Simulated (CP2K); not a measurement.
# AM1 run of GeNH3O (SMILES [NH2][Ge][OH])

Aim: the vertical singlet–triplet gap of GeNH3O at AM1, from 2 runs. 

Program for the calculation: CP2K 2026.2.

3 further runs of the same task are left out: 1 that didn't finish, 2 set aside as unsound or not needed.

### 1 The molecule

The species is GeNH3O (6 atoms), meant as a singlet with charge 0. As SMILES, `[NH2][Ge][OH]`. Geometry: a GFN2-xTB relaxation, a rough one for these elements and not checked as a minimum. This is one conformer, not always the lowest.

Bond lengths: N1–Ge2 1.833 Å, Ge2–O3 1.773 Å, N1–H4 1.008 Å, N1–H5 1.010 Å, O3–H6 0.954 Å. Angles: N1–Ge2–O3 98.9°, Ge2–N1–H4 123.0°, Ge2–N1–H5 127.8°, Ge2–O3–H6 124.1°, H4–N1–H5 109.1°.

### 2 Energy and gradient at AM1

molecule.xyz

```xyz
6

N     -0.796200     0.047590    -0.563190
Ge     0.565410    -1.155820    -0.322690
O      1.481050    -0.287460     0.922730
H     -1.542260    -0.092830    -1.226380
H     -0.922260     0.939740    -0.106870
H      1.214260     0.548780     1.296400
```

mol.inp

```
&GLOBAL
    PROJECT_NAME mol
    RUN_TYPE ENERGY_FORCE
    PRINT_LEVEL MEDIUM
&END

&FORCE_EVAL
    METHOD Quickstep
    &DFT
        &QS
            METHOD AM1
            EPS_DEFAULT 1.0E-10
            &SE
                &COULOMB
                    CUTOFF [angstrom] 50
                    RC_RANGE [angstrom] 0
                &END
                &EXCHANGE
                    CUTOFF [angstrom] 50
                    RC_RANGE [angstrom] 0
                &END
            &END
        &END
        &POISSON
            PERIODIC NONE
            POISSON_SOLVER ANALYTIC
        &END
        &SCF
            SCF_GUESS ATOMIC
            EPS_SCF 1.0E-07
            MAX_SCF 150
            ADDED_MOS 8
            &DIAGONALIZATION
                ALGORITHM STANDARD
            &END
            &MIXING
                METHOD DIRECT_P_MIXING
                ALPHA 0.4
            &END
        &END
        &PRINT
            &MOMENTS
                PERIODIC F
                REFERENCE COM
                MAX_MOMENT 1
            &END
            &MO ON
                ENERGIES T
                OCCUPATION_NUMBERS T
                NDIGITS 6
                &EACH
                    QS_SCF 0
                &END
                ADD_LAST NUMERIC
            &END
            &HIRSHFELD OFF
            &END
        &END
    &END
    &SUBSYS
        &CELL
            ABC 15 14.1 14.5
            PERIODIC NONE
        &END
        &TOPOLOGY
            COORD_FILE_NAME molecule.xyz
            COORD_FILE_FORMAT XYZ
            &CENTER_COORDINATES
            &END
        &END
    &END
    &PRINT
        &FORCES ON
        &END
    &END
&END
```

Command:

```
$ OMP_NUM_THREADS=1 cp2k.psmp -i mol.inp > mol.out 2>&1
```

The log of the run, cut to the lines that bear on the results:

```text
CP2K| version string:                                       CP2K version 2026.2
[...]
 GLOBAL| Method name                                                        CP2K
[...]
 GLOBAL| Run type                                                   ENERGY_FORCE
[...]
 *** WARNING in qs_environment.F:2210 :: More added MOs requested than     ***
 *** available. The full set of unoccupied MOs will be used. Use           ***
 *** 'ADDED_MOS -1' to always use all available MOs and to get rid of this ***
[...]
                             - Atoms:                                          6
[...]
                             - Spherical basis functions:                     15
[...]
 Number of electrons:                                                         18
[...]
     1 P_Mix/Diag. 0.40E+00    0.0     0.72529106       -20.0152719839 -2.00E+01
[...]
    17 DIIS/Diag.  0.45E-07    0.0     0.00000008       -23.9483439170 -2.45E-13
  *** SCF run converged in    17 steps ***
  Core-core repulsion energy [eV]:                            778.25053842830971
  Core Hamiltonian energy [eV]:                             -1096.24114390320301
  Two-electron integral energy [eV]:                         -667.35394715763709
  Electronic energy [eV]:                                   -1429.91811748202144
  Total energy [eV]:                                         -651.66757905371173
  Atomic reference energy [eV]:                               649.54704703272500
  Heat of formation [kcal/mol]:                               -48.90063397342835
[...]
 SE_DIPOLE| Moment [Debye]          2.07283451      -1.65789254       0.47831825
 SE_DIPOLE| Derivative [a.u.]       0.00000000       0.00000000       0.00000000
 ENERGY| Total FORCE_EVAL ( QS ) energy [hartree]            -23.948343916977947
 FORCES| Atomic forces [hartree/bohr]
 FORCES|   Atom     x               y               z               |f|
 FORCES|      1 -8.78050299E-03  1.15231007E-03 -7.34509691E-03   1.15054552E-02
 FORCES|      2 -4.30605723E-02  1.30131410E-02 -2.36078971E-02   5.08024363E-02
 FORCES|      3  3.31302573E-02  1.49384904E-02  3.44378310E-02   5.00673212E-02
 FORCES|      4  1.82667079E-02 -2.00333437E-04  1.41880475E-02   2.31303576E-02
 FORCES|      5  9.80627859E-03 -2.26692202E-02 -6.39381214E-03   2.55134764E-02
 FORCES|      6 -9.36216846E-03 -6.23438784E-03 -1.12790724E-02   1.59290698E-02
 FORCES| Sum     5.34294831E-16  1.11022302E-16 -2.35922393E-16
 FORCES| Total atomic force                                       5.94521903E-16
[...]
```

Wall time 1.4 s (1 thread of Intel Xeon Platinum 8259CL at 2.50GHz (Skylake/Cascade Lake), shared host); peak memory 0.19 GiB.

### 3 The triplet, same level

molecule.xyz is that of step 2.

mol.inp

```
&GLOBAL
 PROJECT_NAME mol
 RUN_TYPE ENERGY_FORCE
 PRINT_LEVEL MEDIUM
&END GLOBAL

&FORCE_EVAL
 METHOD Quickstep
 &DFT
  MULTIPLICITY 3
  SPIN_POLARIZED T
  &QS
   METHOD AM1
   EPS_DEFAULT 1.0E-10
   &SE
    &COULOMB
     CUTOFF [angstrom] 50
     RC_RANGE [angstrom] 0
    &END COULOMB
    &EXCHANGE
     CUTOFF [angstrom] 50
     RC_RANGE [angstrom] 0
    &END EXCHANGE
   &END SE
  &END QS
  # no periodic images
  &POISSON
   PERIODIC NONE
   POISSON_SOLVER ANALYTIC
  &END POISSON
  # SCF settings
  &SCF
   SCF_GUESS ATOMIC
   EPS_SCF 1.0E-07
   MAX_SCF 150
   &DIAGONALIZATION
    ALGORITHM STANDARD
   &END DIAGONALIZATION
   &MIXING
    METHOD DIRECT_P_MIXING
    ALPHA 0.4
   &END MIXING
  &END SCF
  # extra output
  &PRINT
   &MOMENTS
    PERIODIC F
    REFERENCE COM
    MAX_MOMENT 1
   &END MOMENTS
   &MO ON
    ENERGIES T
    OCCUPATION_NUMBERS T
    NDIGITS 6
    &EACH
     QS_SCF 0
    &END EACH
    ADD_LAST NUMERIC
   &END MO
   &HIRSHFELD OFF
   &END HIRSHFELD
  &END PRINT
 &END DFT
 # structure
 &SUBSYS
  # box in angstrom
  &CELL
   ABC 15 14.1 14.5
   PERIODIC NONE
  &END CELL
  &TOPOLOGY
   COORD_FILE_NAME molecule.xyz
   COORD_FILE_FORMAT XYZ
   &CENTER_COORDINATES
   &END CENTER_COORDINATES
  &END TOPOLOGY
 &END SUBSYS
 &PRINT
  &FORCES ON
  &END FORCES
 &END PRINT
&END FORCE_EVAL
```

Command:

```
$ OMP_NUM_THREADS=1 cp2k.psmp -i mol.inp > mol.out 2>&1
```

The log of the run, cut to the lines that bear on the results:

```text
CP2K| version string:                                       CP2K version 2026.2
[...]
 GLOBAL| Method name                                                        CP2K
[...]
 GLOBAL| Run type                                                   ENERGY_FORCE
[...]
                             - Atoms:                                          6
[...]
                             - Spherical basis functions:                     15
[...]
 Number of electrons:                                                         10
[...]
     1 P_Mix/Diag. 0.40E+00    0.0     0.43293620       -20.0152719839 -2.00E+01
[...]
    25 DIIS/Diag.  0.65E-07    0.0     0.00000007       -23.9230331920 -3.91E-13
  *** SCF run converged in    25 steps ***
  Core-core repulsion energy [eV]:                            778.25053842830971
  Core Hamiltonian energy [eV]:                             -1086.05935659598254
  Two-electron integral energy [eV]:                         -686.34004206448492
  Electronic energy [eV]:                                   -1429.22937762822517
  Total energy [eV]:                                         -650.97883919991546
  Atomic reference energy [eV]:                               649.54704703272500
  Heat of formation [kcal/mol]:                               -33.01791437283742
[...]
 SE_DIPOLE| Moment [Debye]          1.48971974       0.01201597       1.14951047
 SE_DIPOLE| Derivative [a.u.]       0.00000000       0.00000000       0.00000000
 ENERGY| Total FORCE_EVAL ( QS ) energy [hartree]            -23.923033191973168
 FORCES| Atomic forces [hartree/bohr]
 FORCES|   Atom     x               y               z               |f|
 FORCES|      1 -2.73486526E-02  9.77987625E-03 -1.50023365E-02   3.26904402E-02
 FORCES|      2 -4.66573314E-02  9.10027912E-03 -2.86734975E-02   5.55147829E-02
 FORCES|      3  5.24278936E-02  1.76913776E-02  4.98643138E-02   7.44856943E-02
 FORCES|      4  2.01924590E-02 -2.97642786E-03  1.36269858E-02   2.45415824E-02
 FORCES|      5  1.39996841E-02 -2.55352554E-02 -5.48361793E-03   2.96329291E-02
 FORCES|      6 -1.26140527E-02 -8.05984974E-03 -1.43318476E-02   2.07238355E-02
 FORCES| Sum     1.94289029E-16 -1.80411242E-16 -1.38777878E-16
 FORCES| Total atomic force                                       2.99258655E-16
[...]
```

Run time: 1.2 s. Hardware: 1 thread of Intel Xeon Platinum 8259CL at 2.50GHz (Skylake/Cascade Lake), shared host; peak memory 0.19 GiB.

### 4 Summary of results

Level: AM1.

```
                                          quantity           value
                             singlet: total energy    -23.94834 Eh
                            singlet: dipole moment          2.70 D
                              singlet: HOMO energy        -8.24 eV
                              singlet: LUMO energy         0.01 eV
                            singlet: HOMO–LUMO gap         8.25 eV
singlet: heat of formation at this unrelaxed shape  -48.9 kcal/mol
                 singlet: largest force on an atom      2.612 eV/Å
                             triplet: total energy    -23.92303 Eh
                            triplet: dipole moment          1.88 D
       triplet: HOMO energy (highest over α and β)        -7.43 eV
triplet: heat of formation at this unrelaxed shape  -33.0 kcal/mol
                 triplet: largest force on an atom      3.830 eV/Å
  vertical energy of the triplet above the singlet        0.689 eV
```

At this shape the triplet lies 0.69 eV (15.9 kcal/mol) above the singlet. The largest force (singlet) is 2.61 eV/Å: the shape isn't a stationary point for this species at this level.
